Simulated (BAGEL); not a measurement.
# CH7NSn (SMILES C[NH][SnH3]): a chain of runs

Wanted: the energy (HF/x2c-SVPall), then a single-point energy (NEVPT2(2,2)/x2c-SVPall) of CH7NSn. 

Program for the calculation: BAGEL 1.2.2.

1 further run of the same task is left out (set aside as unsound or not needed).

## Step 1: The structure to begin with

CH7NSn: 10 atoms, total charge 0, spin state singlet. As SMILES, `C[NH][SnH3]`. One bond was lengthened or shortened from a relaxed shape.

Bond lengths: C1–N2 1.451 Å, N2–Sn3 2.332 Å, C1–H4 1.095 Å, C1–H5 1.094 Å, C1–H6 1.101 Å, N2–H7 1.011 Å, Sn3–H8 1.705 Å, Sn3–H9 1.706 Å, Sn3–H10 1.718 Å. Some angles: C1–N2–Sn3 118.3°, C1–N2–H7 111.0°, Sn3–N2–H7 112.3°, N2–C1–H4 110.3°, N2–C1–H5 109.7°, N2–C1–H6 115.2°, N2–Sn3–H8 106.4°, N2–Sn3–H9 105.8°, N2–Sn3–H10 112.2°, H4–C1–H5 106.6°.

## Step 2: The energy at HF/x2c-SVPall (DKH2, density fitting with AutoAux) (run 1)

The input, hf.json:

```json
{ "bagel" : [

{
  "title" : "molecule",
  "basis" : "x2c-svpall.json",
  "df_basis" : "x2c-svpall-autoaux.json",
  "angstrom" : true,
  "dkh" : true,
  "geometry" : [
    { "atom" : "C", "xyz" : [      -1.084446,       0.772475,      -1.119441 ] },
    { "atom" : "N", "xyz" : [      -0.529046,      -0.518425,      -0.756741 ] },
    { "atom" : "Sn", "xyz" : [       0.897300,      -0.629400,       1.085100 ] },
    { "atom" : "H", "xyz" : [      -1.850246,       0.652075,      -1.892941 ] },
    { "atom" : "H", "xyz" : [      -1.582846,       1.215575,      -0.251941 ] },
    { "atom" : "H", "xyz" : [      -0.354246,       1.509075,      -1.487741 ] },
    { "atom" : "H", "xyz" : [      -0.148746,      -0.989525,      -1.566441 ] },
    { "atom" : "H", "xyz" : [       1.451700,      -2.239000,       1.169900 ] },
    { "atom" : "H", "xyz" : [      -0.052600,      -0.195500,       2.433700 ] },
    { "atom" : "H", "xyz" : [       2.220200,       0.458400,       0.948000 ] }
  ]
},

{ "title" : "hf" },

{ "title" : "print", "file" : "orbitals.molden", "orbitals" : true }

]}
```

The basis set x2c-SVPall is read from a file made from the Basis Set Exchange's data (not shown).

Run with:

```sh
$ BAGEL_NUM_THREADS=1 BAGEL hf.json > hf.out
```

The program printed:

```text
* using 1 threads per process

  ===============================================================
  ===============================================================

  *** Geometry ***

  { "atom" : "C", "xyz" : [     -2.049306,      1.459766,     -2.115437 ] },
  { "atom" : "N", "xyz" : [     -0.999752,     -0.979681,     -1.430033 ] },
  { "atom" : "Sn", "xyz" : [      1.695651,     -1.189394,      2.050542 ] },
  { "atom" : "H", "xyz" : [     -3.496458,      1.232243,     -3.577140 ] },
  { "atom" : "H", "xyz" : [     -2.991145,      2.297104,     -0.476099 ] },
  { "atom" : "H", "xyz" : [     -0.669428,      2.851738,     -2.811423 ] },
  { "atom" : "H", "xyz" : [     -0.281089,     -1.869931,     -2.960144 ] },
  { "atom" : "H", "xyz" : [      2.743315,     -4.231097,      2.210791 ] },
  { "atom" : "H", "xyz" : [     -0.099400,     -0.369441,      4.599026 ] },
  { "atom" : "H", "xyz" : [      4.195570,      0.866250,      1.791460 ] },

  Number of auxiliary basis functions:      732

  Since a DF basis is specified, we compute 2- and 3-index integrals:
    o Being stored without compression. Storage requirement is 0.057 GB

  Number of basis functions:       99
  Number of electrons      :       70

    * METHOD: MOLECULE                             0.62

  *** RHF ***

  === Nuclear Repulsion ===
   248.7325373328

      * DIIS with orbital gradients will be used.

  === RHF iteration (x2c-svpall.json) ===
      0      -6267.63140163          0.01416213           0.24
      1      -6267.72566394          0.01033411           0.23
      2      -6267.79052092          0.00121002           0.23
      3      -6267.79210490          0.00034767           0.23
      4      -6267.79221308          0.00009059           0.21
      5      -6267.79222984          0.00003317           0.23
      6      -6267.79223280          0.00000784           0.21
      7      -6267.79223295          0.00000185           0.22
      8      -6267.79223296          0.00000071           0.22
      9      -6267.79223296          0.00000025           0.22
     10      -6267.79223296          0.00000015           0.22
     11      -6267.79223296          0.00000006           0.22
     12      -6267.79223296          0.00000002           0.23
     13      -6267.79223296          0.00000001           0.23
    * SCF iteration converged.

    * Permanent dipole moment:
           (   -0.510850,    -0.094776,    -0.137307) a.u.

    * METHOD: HF                                   3.80

    * METHOD: PRINT                                0.02

  ===============================================================
```

Run time: 4.8 s. Hardware: 1 thread of Arm Neoverse V1, shared host; peak memory 0.22 GiB.

## Step 3: A single-point energy at NEVPT2(2,2)/x2c-SVPall (DKH2, density fitting with AutoAux) (run 2)

The input, nevpt2.json:

```json
{ "bagel" : [

{
  "title" : "molecule",
  "basis" : "x2c-svpall.json",
  "df_basis" : "x2c-svpall-autoaux.json",
  "angstrom" : "true",
  "dkh" : "true",
  "geometry" : [
    { "atom" : "C", "xyz" : [      -1.084446,       0.772475,      -1.119441 ] },
    { "atom" : "N", "xyz" : [      -0.529046,      -0.518425,      -0.756741 ] },
    { "atom" : "Sn", "xyz" : [       0.897300,      -0.629400,       1.085100 ] },
    { "atom" : "H", "xyz" : [      -1.850246,       0.652075,      -1.892941 ] },
    { "atom" : "H", "xyz" : [      -1.582846,       1.215575,      -0.251941 ] },
    { "atom" : "H", "xyz" : [      -0.354246,       1.509075,      -1.487741 ] },
    { "atom" : "H", "xyz" : [      -0.148746,      -0.989525,      -1.566441 ] },
    { "atom" : "H", "xyz" : [       1.451700,      -2.239000,       1.169900 ] },
    { "atom" : "H", "xyz" : [      -0.052600,      -0.195500,       2.433700 ] },
    { "atom" : "H", "xyz" : [       2.220200,       0.458400,       0.948000 ] }
  ]
},

{
  "title" : "hf"
},

{
  "title" : "casscf",
  "nstate" : 1,
  "nact" : 2,
  "nclosed" : 34,
  "active" : [28, 36],
  "maxiter" : 200,
  "natocc" : "true"
},

{
  "title" : "nevpt2",
  "nstate" : 1,
  "nact" : 2,
  "nclosed" : 34,
  "active" : [28, 36],
  "maxiter" : 200,
  "natocc" : "true",
  "ncore" : 20
},

{
  "title" : "print",
  "file" : "orbitals.molden",
  "orbitals" : "true"
}

]}
```

The basis set x2c-SVPall is read from a file made from the Basis Set Exchange's data (not shown).

Run with:

```sh
$ BAGEL_NUM_THREADS=1 BAGEL nevpt2.json > nevpt2.out
```

The program printed:

```text
* using 1 threads per process

  ===============================================================
  ===============================================================

  *** Geometry ***

  { "atom" : "C", "xyz" : [     -2.049306,      1.459766,     -2.115437 ] },
  { "atom" : "N", "xyz" : [     -0.999752,     -0.979681,     -1.430033 ] },
  { "atom" : "Sn", "xyz" : [      1.695651,     -1.189394,      2.050542 ] },
[... 6 lines of this table left out ...]
  { "atom" : "H", "xyz" : [      4.195570,      0.866250,      1.791460 ] },

  Number of auxiliary basis functions:      732

  Since a DF basis is specified, we compute 2- and 3-index integrals:
    o Being stored without compression. Storage requirement is 0.057 GB

  Number of basis functions:       99
  Number of electrons      :       70

    * METHOD: MOLECULE                             0.61

  *** RHF ***

[... 11 lines left out ...]
    * SCF iteration converged.
[... 1 line left out ...]
    * Permanent dipole moment:
[... 27 lines left out ...]
    * Second-order optimization converged. *

     guess   0:   closed 1.                   open ..

  === FCI iteration ===

      0  0     -6267.79135488     7.57e-02      0.00
      1  0     -6267.81585963     3.06e-03      0.00
      2  0 *   -6267.81592108     3.38e-16      0.00

     * ci vector, state   0, <S^2> = 0.0000
       2.     0.9870766994
       .2    -0.1602485244

    * METHOD: CASSCF                              27.29

    * freezing 20 orbitals

  === DF-NEVPT2 calculation ===

    * 3-index integral transformation done
    * assembly done

      NEVPT2 correlation energy:   -0.4524673030      0.27

          (+0)     -0.3283837987
          (+0)'    -0.0646576070
          (+1)     -0.0099754107
          (+1)'    -0.0047868806
          (+2)     -0.0005188462
          (-1)     -0.0392005053
          (-1)'    -0.0008996782
          (-2)     -0.0040445763

      NEVPT2 total energy:       -6268.2683883808

    * METHOD: NEVPT2                               0.65

    * METHOD: PRINT                                0.02

  ===============================================================
```

It took 33 s on 1 thread of Arm Neoverse V1, shared host; peak memory 0.23 GiB.

## Step 4: Summary of results

| quantity | value |
| --- | --- |
| run 1, HF/x2c-SVPall: total energy | -6267.79223 Eh |
| run 1, HF/x2c-SVPall: dipole moment | 1.37 D |
| run 1, HF/x2c-SVPall: HOMO energy | -9.22 eV |
| run 1, HF/x2c-SVPall: LUMO energy | 2.78 eV |
| run 1, HF/x2c-SVPall: HOMO–LUMO gap | 11.99 eV |
| run 2, NEVPT2(2,2)/x2c-SVPall: total energy | -6268.26839 Eh |
